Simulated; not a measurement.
# Zr2N: the cost of one run

Program: an electronic-structure code. Level of theory: DFT PBE, scalar-relativistic, plane waves, PAW. These are calculated values, not measurements.

## (1) Starting point

It takes space group P4_2/mnm (No. 136, tetragonal). Conventional cell: a = 5.413 Å, b = 5.413 Å, c = 3.308 Å, α = 90.00°, β = 90.00°, γ = 90.00°. Zr (site symmetry m2m) is surrounded by 3 N at 2.27 Å. N (site symmetry mmm) has 6 Zr at 2.27 Å in its first shell of neighbours.

As a file:

```
CELL_PARAMETERS angstrom
5.41300 5.41300 -3.30779
-5.41300 5.41300 3.30779
5.41300 -5.41300 9.92337
ATOMIC_POSITIONS crystal
Zr 0.29613 0.07403 0.07403
Zr 0.29613 0.32403 0.32403
Zr 0.79612 0.57403 0.07403
Zr 0.29613 0.57403 0.57403
Zr 0.29613 0.82403 0.82403
Zr 0.79612 0.82403 0.32403
Zr 0.79612 0.07403 0.57403
Zr 0.79612 0.32403 0.82403
Zr 0.20388 0.67597 0.17597
Zr 0.20388 0.92597 0.42597
Zr 0.20388 0.17597 0.67597
Zr 0.70388 0.17597 0.17597
Zr 0.70388 0.42597 0.42597
Zr 0.20388 0.42597 0.92597
Zr 0.70388 0.67597 0.67597
Zr 0.70388 0.92597 0.92597
Zr 0.00000 0.27791 0.07403
Zr 0.00000 0.52791 0.32403
Zr 0.50000 0.77791 0.07403
Zr 0.00000 0.77791 0.57403
Zr 0.00000 0.02791 0.82403
Zr 0.50000 0.02791 0.32403
Zr 0.50000 0.27791 0.57403
Zr 0.50000 0.52791 0.82403
Zr 0.00000 0.97209 0.17597
Zr 0.00000 0.22209 0.42597
Zr 0.50000 0.47209 0.17597
Zr 0.00000 0.47209 0.67597
Zr 0.00000 0.72209 0.92597
Zr 0.50000 0.72209 0.42597
Zr 0.50000 0.97209 0.67597
Zr 0.50000 0.22209 0.92597
N 0.00000 0.00000 0.00000
N 0.00000 0.25000 0.25000
N 0.50000 0.50000 0.00000
N 0.00000 0.50000 0.50000
N 0.00000 0.75000 0.75000
N 0.50000 0.75000 0.25000
N 0.50000 0.00000 0.50000
N 0.50000 0.25000 0.75000
N 0.00000 0.50000 0.00000
N 0.00000 0.75000 0.25000
N 0.00000 0.00000 0.50000
N 0.50000 0.00000 0.00000
N 0.50000 0.25000 0.25000
N 0.00000 0.25000 0.75000
N 0.50000 0.50000 0.50000
N 0.50000 0.75000 0.75000
```

The runs take a perfect supercell of 48 atoms; the defect goes to fractional position (0.296, 0.074, 0.074).

## (2) The perfect supercell

The input, input.yaml:

```yaml
crystal:
  lattice:
    - [5.413003, 5.413003, -3.307789]
    - [-5.413003, 5.413003, 3.307789]
    - [5.413002, -5.413002, 9.923367]
  atoms:
    - { symbol: Zr, position: [0.296125, 0.074032, 0.074031] }
    - { symbol: Zr, position: [0.296125, 0.324032, 0.324031] }
    - { symbol: Zr, position: [0.796125, 0.574032, 0.074031] }
    - { symbol: Zr, position: [0.296125, 0.574032, 0.574031] }
    - { symbol: Zr, position: [0.296125, 0.824032, 0.824031] }
    - { symbol: Zr, position: [0.796125, 0.824032, 0.324031] }
    - { symbol: Zr, position: [0.796125, 0.074032, 0.574031] }
    - { symbol: Zr, position: [0.796125, 0.324032, 0.824031] }
    - { symbol: Zr, position: [0.203875, 0.675968, 0.175969] }
    - { symbol: Zr, position: [0.203875, 0.925968, 0.425969] }
    - { symbol: Zr, position: [0.203875, 0.175968, 0.675969] }
    - { symbol: Zr, position: [0.703875, 0.175968, 0.175969] }
    - { symbol: Zr, position: [0.703875, 0.425968, 0.425969] }
    - { symbol: Zr, position: [0.203875, 0.425968, 0.925969] }
    - { symbol: Zr, position: [0.703875, 0.675968, 0.675969] }
    - { symbol: Zr, position: [0.703875, 0.925968, 0.925969] }
    - { symbol: Zr, position: [0.0, 0.277906, 0.074031] }
    - { symbol: Zr, position: [0.0, 0.527906, 0.324031] }
    - { symbol: Zr, position: [0.5, 0.777906, 0.074031] }
    - { symbol: Zr, position: [0.0, 0.777906, 0.574031] }
    - { symbol: Zr, position: [0.0, 0.027906, 0.824031] }
    - { symbol: Zr, position: [0.5, 0.027906, 0.324031] }
    - { symbol: Zr, position: [0.5, 0.277906, 0.574031] }
    - { symbol: Zr, position: [0.5, 0.527906, 0.824031] }
    - { symbol: Zr, position: [0.0, 0.972094, 0.175969] }
    - { symbol: Zr, position: [0.0, 0.222094, 0.425969] }
    - { symbol: Zr, position: [0.5, 0.472094, 0.175969] }
    - { symbol: Zr, position: [0.0, 0.472094, 0.675969] }
    - { symbol: Zr, position: [0.0, 0.722094, 0.925969] }
    - { symbol: Zr, position: [0.5, 0.722094, 0.425969] }
    - { symbol: Zr, position: [0.5, 0.972094, 0.675969] }
    - { symbol: Zr, position: [0.5, 0.222094, 0.925969] }
    - { symbol: "N", position: [0.0, 0.0, 0.0] }
    - { symbol: "N", position: [0.0, 0.25, 0.25] }
    - { symbol: "N", position: [0.5, 0.5, 0.0] }
    - { symbol: "N", position: [0.0, 0.5, 0.5] }
    - { symbol: "N", position: [0.0, 0.75, 0.75] }
    - { symbol: "N", position: [0.5, 0.75, 0.25] }
    - { symbol: "N", position: [0.5, 0.0, 0.5] }
    - { symbol: "N", position: [0.5, 0.25, 0.75] }
    - { symbol: "N", position: [0.0, 0.5, 0.0] }
    - { symbol: "N", position: [0.0, 0.75, 0.25] }
    - { symbol: "N", position: [0.0, 0.0, 0.5] }
    - { symbol: "N", position: [0.5, 0.0, 0.0] }
    - { symbol: "N", position: [0.5, 0.25, 0.25] }
    - { symbol: "N", position: [0.0, 0.25, 0.75] }
    - { symbol: "N", position: [0.5, 0.5, 0.5] }
    - { symbol: "N", position: [0.5, 0.75, 0.75] }
basis:
  ecutwfc: 420
  fft_grid_basis: typed
kpoints:
  mp_grid: { grid: [2, 2, 2] }
hamiltonian:
  xc: pbe
  pseudopotentials: { kind: paw }
scf:
  occupations: { method: gaussian, width: 0.05 }
output:
  forces: true
  stress: false
  eigenvalues: true
  bader: false
  write_density: true
  volumetric_format: npy
```

On the command line:

```bash
$ dft run input.yaml --threads 8 --pin off --max-ram 16384MiB --backend cpu --events-out ev --progress --plain --runs-dir out
```

**Question.** How long does this run take on 8 threads of Arm Neoverse V1, shared host, and how much memory does it need?

About 13 s, with a peak of 6 GiB.
